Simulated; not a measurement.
# Y6Zr26O61 defect cell: relaxing the atoms and nudged elastic band, part 2 of 2

The task, for Y6Zr26O61 defect cell: 2 runs in a chain (relaxing the atoms and nudged elastic band).

DFT PBE, scalar-relativistic, plane waves, PAW.

### 3 Nudged elastic band

File input.yaml:

```yaml
crystal:
  lattice:
    - [10.28, 0.0, 0.0]
    - [0.0, 10.28, 0.0]
    - [0.0, 0.0, 10.28]
  atoms:
    - { symbol: "Y", position: [0.500831, 0.006679, 0.007071] }
    - { symbol: Zr, position: [0.727577, 0.265212, 0.981297] }
    - { symbol: Zr, position: [0.735624, 0.990408, 0.256983] }
    - { symbol: Zr, position: [0.011166, 0.998798, 0.979803] }
    - { symbol: Zr, position: [0.240912, 0.25584, 0.002532] }
    - { symbol: Zr, position: [0.511827, 0.525812, 0.025973] }
    - { symbol: Zr, position: [0.762791, 0.783005, 0.99327] }
    - { symbol: "Y", position: [0.240633, 0.002523, 0.249207] }
    - { symbol: Zr, position: [0.500891, 0.260183, 0.23927] }
    - { symbol: Zr, position: [0.76751, 0.492937, 0.246549] }
    - { symbol: Zr, position: [0.488098, 0.007088, 0.494617] }
    - { symbol: "Y", position: [0.745452, 0.247601, 0.497904] }
    - { symbol: Zr, position: [0.747802, 0.012186, 0.750956] }
    - { symbol: Zr, position: [0.98828, 0.512885, 0.999547] }
    - { symbol: "Y", position: [0.248921, 0.7481, 0.993514] }
    - { symbol: Zr, position: [0.015265, 0.268907, 0.263426] }
    - { symbol: Zr, position: [0.260476, 0.501327, 0.248616] }
    - { symbol: Zr, position: [0.486917, 0.766241, 0.245025] }
    - { symbol: Zr, position: [0.9947, 0.012821, 0.483857] }
    - { symbol: Zr, position: [0.245375, 0.238632, 0.508387] }
    - { symbol: Zr, position: [0.496669, 0.485557, 0.500078] }
    - { symbol: Zr, position: [0.773878, 0.761161, 0.509405] }
    - { symbol: Zr, position: [0.268466, 0.012613, 0.761434] }
    - { symbol: Zr, position: [0.476893, 0.269763, 0.760027] }
    - { symbol: "Y", position: [0.732155, 0.508105, 0.743263] }
    - { symbol: Zr, position: [0.011529, 0.743382, 0.257554] }
    - { symbol: Zr, position: [0.992788, 0.494113, 0.515079] }
    - { symbol: Zr, position: [0.270408, 0.741493, 0.490397] }
    - { symbol: Zr, position: [0.98381, 0.265251, 0.768652] }
    - { symbol: Zr, position: [0.254837, 0.514787, 0.742151] }
    - { symbol: "Y", position: [0.50335, 0.756296, 0.756802] }
    - { symbol: Zr, position: [0.996109, 0.739814, 0.755014] }
    - { symbol: O, position: [0.657977, 0.128449, 0.112819] }
    - { symbol: O, position: [0.883527, 0.37318, 0.122937] }
    - { symbol: O, position: [0.871495, 0.120103, 0.351487] }
    - { symbol: O, position: [0.09053, 0.129551, 0.111639] }
    - { symbol: O, position: [0.384518, 0.38724, 0.09834] }
    - { symbol: O, position: [0.610031, 0.610068, 0.191229] }
    - { symbol: O, position: [0.859412, 0.936291, 0.101815] }
    - { symbol: O, position: [0.36467, 0.125398, 0.396863] }
    - { symbol: O, position: [0.877842, 0.619076, 0.385846] }
    - { symbol: O, position: [0.640181, 0.084384, 0.597475] }
    - { symbol: O, position: [0.873114, 0.379278, 0.621674] }
    - { symbol: O, position: [0.872799, 0.133436, 0.905698] }
    - { symbol: O, position: [0.112069, 0.606937, 0.121166] }
    - { symbol: O, position: [0.373089, 0.879645, 0.125407] }
    - { symbol: O, position: [0.13179, 0.386414, 0.405471] }
    - { symbol: O, position: [0.399623, 0.624941, 0.38207] }
    - { symbol: O, position: [0.623907, 0.864763, 0.39196] }
    - { symbol: O, position: [0.147674, 0.083971, 0.603232] }
    - { symbol: O, position: [0.361421, 0.380719, 0.606979] }
    - { symbol: O, position: [0.633412, 0.616039, 0.562312] }
    - { symbol: O, position: [0.928328, 0.867484, 0.604115] }
    - { symbol: O, position: [0.371491, 0.132112, 0.889533] }
    - { symbol: O, position: [0.588715, 0.391386, 0.888257] }
    - { symbol: O, position: [0.879579, 0.639834, 0.88843] }
    - { symbol: O, position: [0.121327, 0.874881, 0.402701] }
    - { symbol: O, position: [0.127445, 0.646576, 0.611363] }
    - { symbol: O, position: [0.360233, 0.883286, 0.615828] }
    - { symbol: O, position: [0.086183, 0.361887, 0.922015] }
    - { symbol: O, position: [0.380889, 0.60638, 0.880473] }
    - { symbol: O, position: [0.641361, 0.903062, 0.888244] }
    - { symbol: O, position: [0.127005, 0.878723, 0.844935] }
    - { symbol: O, position: [0.887274, 0.377214, 0.372682] }
    - { symbol: O, position: [0.147174, 0.634923, 0.357454] }
    - { symbol: O, position: [0.116363, 0.373838, 0.657673] }
    - { symbol: O, position: [0.380361, 0.371655, 0.355117] }
    - { symbol: O, position: [0.631969, 0.39963, 0.37469] }
    - { symbol: O, position: [0.872663, 0.869954, 0.356525] }
    - { symbol: O, position: [0.117647, 0.141373, 0.371824] }
    - { symbol: O, position: [0.606228, 0.361646, 0.632295] }
    - { symbol: O, position: [0.877582, 0.628131, 0.636498] }
    - { symbol: O, position: [0.850923, 0.382646, 0.8687] }
    - { symbol: O, position: [0.119895, 0.612021, 0.860618] }
    - { symbol: O, position: [0.153383, 0.361129, 0.160721] }
    - { symbol: O, position: [0.374618, 0.873594, 0.372205] }
    - { symbol: O, position: [0.604529, 0.123587, 0.352516] }
    - { symbol: O, position: [0.378061, 0.62479, 0.627235] }
    - { symbol: O, position: [0.673367, 0.848036, 0.654961] }
    - { symbol: O, position: [0.891317, 0.125674, 0.638415] }
    - { symbol: O, position: [0.324818, 0.361257, 0.848227] }
    - { symbol: O, position: [0.63164, 0.64665, 0.906732] }
    - { symbol: O, position: [0.882333, 0.879833, 0.85689] }
    - { symbol: O, position: [0.12625, 0.130001, 0.856806] }
    - { symbol: O, position: [0.63476, 0.377503, 0.127361] }
    - { symbol: O, position: [0.862886, 0.647431, 0.136223] }
    - { symbol: O, position: [0.103975, 0.865919, 0.12272] }
    - { symbol: O, position: [0.389628, 0.132858, 0.639668] }
    - { symbol: O, position: [0.378044, 0.880899, 0.869235] }
    - { symbol: O, position: [0.62787, 0.152915, 0.843318] }
    - { symbol: O, position: [0.369427, 0.633597, 0.136489] }
    - { symbol: O, position: [0.627687, 0.860681, 0.137729] }
    - { symbol: O, position: [0.371472, 0.145325, 0.141473] }
scf:
  occupations: { method: gaussian, width: 0.02 }
output:
  forces: true
  stress: false
  eigenvalues: true
hamiltonian:
  xc: pbe
kpoints:
  mp_grid: { grid: [1, 1, 1] }
neb:
  images: 3
  f_tol: 0.05
  final_atoms:
    - { symbol: "Y", position: [0.5150176805, 0.0082140134, 0.0057344922] }
    - { symbol: Zr, position: [0.7490068691, 0.2600280988, 0.985162048] }
    - { symbol: Zr, position: [0.7456206686, 0.9865976957, 0.255385719] }
    - { symbol: Zr, position: [0.0058865898, 0.9937980679, 0.9877328396] }
    - { symbol: Zr, position: [0.2643373457, 0.2660843566, -0.0012157593] }
    - { symbol: Zr, position: [0.5024620228, 0.5113076414, 0.0041972191] }
    - { symbol: Zr, position: [0.7575453292, 0.7675454889, 0.9840474667] }
    - { symbol: "Y", position: [0.2488719867, 0.0133606529, 0.243704087] }
    - { symbol: Zr, position: [0.4879370538, 0.2642047717, 0.2645217585] }
    - { symbol: Zr, position: [0.7523835287, 0.4819321683, 0.232032459] }
    - { symbol: Zr, position: [0.4933824632, 0.0021886744, 0.5019392976] }
    - { symbol: "Y", position: [0.7470376433, 0.2568671291, 0.49337509] }
    - { symbol: Zr, position: [0.7422986626, 0.0077341513, 0.7445155973] }
    - { symbol: Zr, position: [0.9883670053, 0.5082420869, 0.9850330478] }
    - { symbol: "Y", position: [0.2500282528, 0.7565373199, 0.9955329006] }
    - { symbol: Zr, position: [0.0143916186, 0.2600545233, 0.2679325295] }
    - { symbol: Zr, position: [0.2504449374, 0.5057024932, 0.2513503286] }
    - { symbol: Zr, position: [0.4790090451, 0.7614958436, 0.2401732149] }
    - { symbol: Zr, position: [0.9898166017, 0.017603845, 0.5112057545] }
    - { symbol: Zr, position: [0.2481613227, 0.2502986917, 0.5132747207] }
    - { symbol: Zr, position: [0.4918308574, 0.4964649254, 0.5108503531] }
    - { symbol: Zr, position: [0.7577779166, 0.7695627971, 0.5075906826] }
    - { symbol: Zr, position: [0.2693984876, 0.0164573042, 0.7657392283] }
    - { symbol: Zr, position: [0.5010059076, 0.2601506732, 0.7508877201] }
    - { symbol: "Y", position: [0.7503685234, 0.5079546325, 0.7416121484] }
    - { symbol: Zr, position: [-0.0148174683, 0.7404391697, 0.2306141832] }
    - { symbol: Zr, position: [0.979901314, 0.5168937019, 0.4896183292] }
    - { symbol: Zr, position: [0.2580132737, 0.741038588, 0.5071947426] }
    - { symbol: Zr, position: [1.0056811952, 0.2472697451, 0.7593586826] }
    - { symbol: Zr, position: [0.2476171607, 0.5033535999, 0.7559768314] }
    - { symbol: "Y", position: [0.4996595979, 0.7568132016, 0.7542138996] }
    - { symbol: Zr, position: [1.008849362, 0.7534683145, 0.7386505983] }
    - { symbol: O, position: [0.7060143334, 0.0998093508, 0.100972289] }
    - { symbol: O, position: [0.8885217159, 0.3680830214, 0.111618043] }
    - { symbol: O, position: [0.8749959311, 0.1157041613, 0.3633658662] }
    - { symbol: O, position: [0.0600269992, 0.1118470971, 0.1370323521] }
    - { symbol: O, position: [0.3883646149, 0.4002870305, 0.1285228348] }
    - { symbol: O, position: [0.5975904172, 0.5984810288, 0.1679308057] }
    - { symbol: O, position: [0.8764689934, 0.8905861299, 0.1151290876] }
    - { symbol: O, position: [0.3767285494, 0.1261435158, 0.3926579467] }
    - { symbol: O, position: [0.8400611042, 0.6206657815, 0.3710399557] }
    - { symbol: O, position: [0.6201214715, 0.1157545868, 0.6098005732] }
    - { symbol: O, position: [0.8921881255, 0.3945726749, 0.6108322575] }
    - { symbol: O, position: [0.8832641856, 0.1195732573, 0.8942156989] }
    - { symbol: O, position: [0.1011250857, 0.5905346277, 0.127577106] }
    - { symbol: O, position: [0.3833328233, 0.8902164587, 0.1264051448] }
    - { symbol: O, position: [0.1190399958, 0.3940549186, 0.4028321183] }
    - { symbol: O, position: [0.3933833575, 0.6192107354, 0.3824162722] }
    - { symbol: O, position: [0.6186333238, 0.8654513563, 0.3788973038] }
    - { symbol: O, position: [0.1249460473, 0.1012700222, 0.6352461368] }
    - { symbol: O, position: [0.3746875267, 0.3874853442, 0.6248028349] }
    - { symbol: O, position: [0.6275571719, 0.6267060336, 0.5800670305] }
    - { symbol: O, position: [0.8661765227, 0.9000989457, 0.6188722233] }
    - { symbol: O, position: [0.3829944752, 0.1324794086, 0.8829140556] }
    - { symbol: O, position: [0.6220874611, 0.3919783606, 0.8901919604] }
    - { symbol: O, position: [0.8821793746, 0.6296729086, 0.8714566583] }
    - { symbol: O, position: [0.1032431304, 0.8511514422, 0.5730353135] }
    - { symbol: O, position: [0.1249199905, 0.5994019406, 0.6149384183] }
    - { symbol: O, position: [0.3637080363, 0.892352109, 0.6180768469] }
    - { symbol: O, position: [0.1306184413, 0.3945624643, 0.9061473937] }
    - { symbol: O, position: [0.3771171892, 0.6113803897, 0.8855510204] }
    - { symbol: O, position: [0.6415012143, 0.896084421, 0.875984821] }
    - { symbol: O, position: [0.1235768035, 0.8945630491, 0.8535319453] }
    - { symbol: O, position: [0.8750016329, 0.3763538907, 0.3576600244] }
    - { symbol: O, position: [0.1229149459, 0.6633736603, 0.3636861712] }
    - { symbol: O, position: [0.1464107212, 0.3444438478, 0.6644306666] }
    - { symbol: O, position: [0.3619664103, 0.3690676427, 0.3785123055] }
    - { symbol: O, position: [0.6153026422, 0.4069609795, 0.3747742671] }
    - { symbol: O, position: [0.8960952313, 0.8673467942, 0.3706574687] }
    - { symbol: O, position: [0.124056164, 0.1332773561, 0.389806052] }
    - { symbol: O, position: [0.6191868568, 0.3715330437, 0.6325240113] }
    - { symbol: O, position: [0.8799612942, 0.6536183937, 0.6188843675] }
    - { symbol: O, position: [0.8779384119, 0.368838774, 0.8615688532] }
    - { symbol: O, position: [0.1229642409, 0.6384726611, 0.8586578532] }
    - { symbol: O, position: [0.1615582333, 0.3407365725, 0.1634358428] }
    - { symbol: O, position: [0.348033554, 0.8659982812, 0.3725861184] }
    - { symbol: O, position: [0.6164118719, 0.1242803644, 0.3459990698] }
    - { symbol: O, position: [0.3677964511, 0.6313609144, 0.6340247043] }
    - { symbol: O, position: [0.6279512915, 0.8769831263, 0.6271643617] }
    - { symbol: O, position: [0.8797683758, 0.1425390483, 0.6353055299] }
    - { symbol: O, position: [0.376375068, 0.3719623802, 0.8730936509] }
    - { symbol: O, position: [0.6291505816, 0.6425853203, 0.8929602164] }
    - { symbol: O, position: [0.8821375193, 0.8695530447, 0.8611086635] }
    - { symbol: O, position: [0.1379383322, 0.1416533382, 0.8879966569] }
    - { symbol: O, position: [0.6351553778, 0.3429455969, 0.1341089672] }
    - { symbol: O, position: [0.8543205464, 0.6296430164, 0.1176254414] }
    - { symbol: O, position: [0.1186800878, 0.85929906, 0.138704584] }
    - { symbol: O, position: [0.3761461906, 0.1414772686, 0.6369268456] }
    - { symbol: O, position: [0.3769238508, 0.8831921522, 0.8722427402] }
    - { symbol: O, position: [0.6358666776, 0.1500977596, 0.8539438601] }
    - { symbol: O, position: [0.352596863, 0.6409855822, 0.1404508208] }
    - { symbol: O, position: [0.6314729093, 0.8506464716, 0.132053361] }
    - { symbol: O, position: [0.3788444983, 0.1507897192, 0.1343739984] }
```

Launch:

```bash
$ dft run input.yaml --threads 8 --pin off --max-ram 16384MiB --backend cpu --events-out ev --progress --plain --runs-dir out
```

What it wrote, shortened:

```text
Warning: neb: disabling space-group detection — the band's intermediate images generally break the endpoint symmetry, so no spatial operation reduces the k-mesh or symmetrises the density, except that a semilocal band can use its path's symmetry ahead of convergence; time reversal is [...]
Warning: RAYON_NUM_THREADS=8 ignored (pool sized by the plan → 8); use --threads N
[...]
Pseudopotentials: kind: paw
Pseudopotential: Y, paw, valence charge 11, recommended cutoff 420 eV (normal), Y.paw
Pseudopotential: Zr, paw, valence charge 12, recommended cutoff 420 eV (normal), Zr.paw
Pseudopotential: O, paw, valence charge 6, recommended cutoff 420 eV (normal), O.paw
Functional definition: PBE
[...]
parallel-image band execution: 3 concurrent image workers
NEB image 0
Crystal: 93 atoms, lattice volume = 1086.374 Å³
Basis set: ecut = 420 eV, 21247 PW (Γ), exchange–correlation on 144×144×144 points (8 copies of the dense FFT grid, shifted against one another)
Bands: 465, of which v1, the nominal top of the filled ones, is band 372 counted from 1 (371 counted from 0)
Symmetry: 1 space group operations
k-points: 1
[...]
SCF iter   1: F=—  HF=-166650.048838 eV  |F-HF|=—  |Δ(HF+E_count)|=         —  Δρ=3.55e-3  dr2=1.10e-1  ethr=1.77e-3  ⟨swp⟩=5.0  Hψ=1686  notcnv=0  defer=54
[...]
SCF iter   4: F=—  HF=-166650.039021 eV  |F-HF|=—  |Δ(HF+E_count)|=   1.34e-3  Δρ=1.69e-4  dr2=2.80e-4  ethr=6.99e-7  ⟨swp⟩=2.0  Hψ=566  notcnv=0  defer=82
```

### 4 The output, continued

The log, continued, shortened:

```text
SCF iter   5: F=—  HF=-166650.039151 eV  |F-HF|=—  |Δ(HF+E_count)|=   1.30e-4  Δρ=9.73e-5  dr2=9.19e-5  ethr=3.76e-8  ⟨swp⟩=2.0  Hψ=627  notcnv=0  defer=82
[...]
NEB image 4
[...]
NEB end point (image 0): max|allowed force component| = 7.200e-3 eV/Å (the criterion of neb.relax_end_points is 1.000e-2)
NEB end point (image 4): max|allowed force component| = 2.023e-2 eV/Å (the criterion of neb.relax_end_points is 1.000e-2)
NEB image 1
[...]
NEB image 2
[...]
NEB image 3
[...]
SCF iter   9: F=-166649.341938 eV  HF=-166649.341938 eV  |F-HF|=2.28e-8  |Δ(HF+E_count)|=   1.30e-7  Δρ=1.68e-6  dr2=3.23e-8  ethr=1.34e-11  ⟨swp⟩=14.0  Hψ=2155  notcnv=0
[...]
NEB iter   1: max|band force component| = 1.105e0 eV/Å  barrier→ = 0.9794 eV  barrier← = 0.7701 eV  Δτ_max = 0.1874 Å  (45 SCF iters)
[...]
NEB iter  22: max|band force component| = 4.026e-2 eV/Å  barrier→ = 0.3600 eV  barrier← = 0.1506 eV  CI = image 3  CI's point: of a kind that is not told: the force calls were inconclusive, a negative curvature could not be distinguished from the path's own, the only one lies far off the [...]
SCF converged after 5 iterations
Free energy (F): -166649.681413 eV
[...]
E sigma→0 (E₀):  -166649.681413 eV
Fermi energy:    12.926017 eV
[...]
--- Forces (eV/Å), atoms counted from 1 ---
  atom   1  Y     -0.00011997    -0.00027868     0.00021548
  atom   2  Zr    -0.00000667    -0.00279130     0.00079352
  atom   3  Zr    -0.00456340     0.00456125     0.00050089
  atom   4  Zr     0.00031311     0.00194803    -0.00760526
  atom   5  Zr    -0.00259489    -0.00568089    -0.00314182
  atom   6  Zr     0.00449455     0.00350729    -0.00270548
  atom   7  Zr    -0.00254037     0.00129420    -0.00477197
  atom   8  Y      0.00113138     0.00048014    -0.00281726
[...]
```

### 5 The output, continued

Output, continued, shortened:

```text
  atom  58  O     -0.00332415     0.00295536     0.00156128
  atom  59  O      0.00114927    -0.00123433    -0.00144865
  atom  60  O     -0.00363991    -0.00357963     0.00056650
  atom  61  O      0.00180557     0.00150489     0.00122344
  atom  62  O     -0.00165340    -0.00137660    -0.00037376
  atom  63  O     -0.00018327    -0.00351832    -0.00055821
  atom  64  O     -0.00150750     0.00193375     0.00070950
  atom  65  O     -0.00019870     0.00259701     0.00087867
[...]
--- Band table (eV) ---
[...]
this run last wrote the band of iteration 22 to <dir>
--- NEB band (5 images, 22 band iterations, 829 SCF iterations) ---
  forward barrier  = 0.359973 eV
  backward barrier = 0.150649 eV
  lagrangian_above_aufbau_ev (what the smearing adds, to first order; not taken off the barriers): saddle image +0.000000 eV, end points +0.000000 and +0.000000 eV
[...]
    - { symbol: O, position: [0.8785777751716207, 0.8695148128120772, 0.8681337424308736] }
    - { symbol: O, position: [0.14125731132577943, 0.13575657382666906, 0.8891381476522107] }
    - { symbol: O, position: [0.6370640356674506, 0.3417798866118363, 0.13608502006806117] }
    - { symbol: O, position: [0.854243032213915, 0.6289721579879687, 0.1190477430105863] }
    - { symbol: O, position: [0.11861774612754969, 0.858779384607182, 0.13626624715076024] }
    - { symbol: O, position: [0.3723084116642322, 0.14206935008323832, 0.6374295151670623] }
    - { symbol: O, position: [0.3751159464603571, 0.8841833270746292, 0.8717949797496635] }
    - { symbol: O, position: [0.6388274365261075, 0.14889399503907502, 0.8521721934198053] }
    - { symbol: O, position: [0.35403576590675784, 0.6391505352722506, 0.13778717426956777] }
    - { symbol: O, position: [0.6306343877065552, 0.851415405838513, 0.13208362515395386] }
    - { symbol: O, position: [0.37606548251468125, 0.14883023580733695, 0.1359008241921634] }
```

It took 19 min on 8 threads of Arm Neoverse V1, shared host; peak memory 4.8 GiB.

### 6 The band, image by image

The 3 inner images lie between the fixed ends 0 and 4. Energy is taken from image 0, and the path length is the program's own coordinate along the band.

```tsv
image	path (Å)	energy (eV)	O57 x y z (Å)	band force (eV/Å)
0	0.000	0.0000	1.25 8.99 4.14	-
1	1.253	0.0835	1.28 9.09 4.26	0.040
2	2.507	0.0764	1.40 9.25 4.52	0.034
3*	3.760	0.3600	1.21 8.98 5.37	0.008
4	4.565	0.2093	1.06 8.75 5.89	-
```

The star marks the climbing image.

image, energy (eV) and a bar:
```
        0      0.000 
        1      0.083 #######
        2      0.076 ######
        3      0.360 ##############################
        4      0.209 #################
```

How the highest energy settled:

```tsv
iteration	highest image above image 0 (eV)	largest band force (eV/Å)
1	0.9794	1.105
3	0.4721	0.233
5	0.4329	0.141
7	0.4017	0.113
9	0.3851	0.105
11	0.3777	0.074
13	0.3734	0.112
15	0.3670	0.159
17	0.3632	0.086
19	0.3608	0.140
21	0.3602	0.089
22	0.3600	0.040
```

Positions (Å) of image 3:

```xyz
93
Lattice="10.280 0.000 0.000 0.000 10.280 0.000 0.000 0.000 10.280" Properties=species:S:1:pos:R:3 pbc="T T T" image=3 dE=0.3600
Y     5.284    0.081    0.058
Zr    7.686    2.658   10.129
Zr    7.666   10.141    2.635
Zr    0.076   10.202   10.153
Zr    2.713    2.723   -0.013
Zr    5.145    5.264    0.043
Zr    7.742    7.891   10.163
Y     2.548    0.116    2.542
Zr    5.003    2.713    2.716
Zr    7.740    4.941    2.395
Zr    5.079    0.014    5.128
Y     7.667    2.631    5.081
Zr    7.664    0.072    7.655
Zr   10.177    5.183   10.144
Y     2.577    7.774   10.227
Zr    0.141    2.689    2.737
Zr    2.560    5.202    2.583
Zr    4.935    7.824    2.459
Zr   10.190    0.206    5.209
Zr    2.540    2.588    5.286
Zr    5.053    5.109    5.248
Zr    7.838    7.916    5.230
Zr    2.775    0.177    7.864
Zr    5.146    2.660    7.716
Y     7.679    5.200    7.634
Zr   -0.156    7.601    2.381
Zr   10.093    5.291    5.072
Zr    2.674    7.641    5.148
Zr   10.342    2.554    7.805
Zr    2.557    5.199    7.747
Y     5.145    7.791    7.731
Zr   10.271    7.654    7.711
O     7.243    1.011    1.025
O     9.137    3.771    1.157
O     8.995    1.201    3.702
O     0.616    1.144    1.411
O     4.007    4.085    1.304
O     6.162    6.154    1.703
O     9.015    9.149    1.211
O     3.870    1.304    4.051
O     8.710    6.372    3.833
O     6.339    1.187    6.281
O     9.155    4.036    6.287
O     9.117    1.243    9.211
O     1.032    6.073    1.302
O     3.928    9.137    1.292
O     1.222    4.088    4.108
O     4.059    6.374    3.911
O     6.378    8.887    3.901
O     1.253    1.118    6.555
O     3.849    3.973    6.416
O     6.429    6.457    5.945
O     9.059    9.191    6.424
O     3.967    1.374    9.075
O     6.336    3.996    9.160
O     9.081    6.469    8.976
O     1.214    8.980    5.375
O     1.241    6.344    6.343
O     3.788    9.162    6.359
O     1.272    3.962    9.280
O     3.894    6.307    9.080
O     6.570    9.199    9.006
O     1.237    9.148    8.664
O     8.989    3.861    3.693
O     1.324    6.781    3.690
O     1.445    3.653    6.766
O     3.710    3.800    3.879
O     6.321    4.191    3.852
O     9.141    8.922    3.805
O     1.278    1.437    3.997
O     6.356    3.821    6.498
O     8.998    6.670    6.402
O     8.977    3.797    8.859
O     1.266    6.491    8.879
O     1.646    3.529    1.645
O     3.688    8.924    3.816
O     6.332    1.273    3.561
O     3.764    6.473    6.508
O     6.549    9.020    6.449
O     8.998    1.455    6.550
O     3.806    3.840    8.952
O     6.484    6.587    9.168
O     9.032    8.939    8.924
O     1.452    1.396    9.140
O     6.549    3.513    1.399
O     8.782    6.466    1.224
O     1.219    8.828    1.401
O     3.827    1.460    6.553
O     3.856    9.089    8.962
O     6.567    1.531    8.760
O     3.639    6.570    1.416
O     6.483    8.753    1.358
O     3.866    1.530    1.397
```

### 7 Summary of results

The summary covers parts 1 to 2.

```
step  energy (eV)  gap on the mesh (eV)     time
   2  -166649.832                  3.76  2.1 min
```

| quantity | value |
| --- | --- |
| barrier forwards | 0.36 eV |
| barrier backwards | 0.15 eV |
| second end relative to first | +0.209 eV |
| highest image | 3 of 0 to 4, climbing |
| band iterations | 22 |
| lowest curvatures at the top | -0.61 and 0.34 eV/Å² |

**Reading.** The barrier from the first end is 0.36 eV, 14 times kT at 300 K; with a typical attempt rate of 10^13 per second that is roughly 10^7 events a second. Going back costs 0.15 eV, since the second end is 0.21 eV above the first. The test of curvatures at the top gave "unresolved", so the point may be no simple saddle.

These are semilocal Kohn-Sham gaps, which aren't the measured quantity. Such gaps usually fall short of the measured ones.
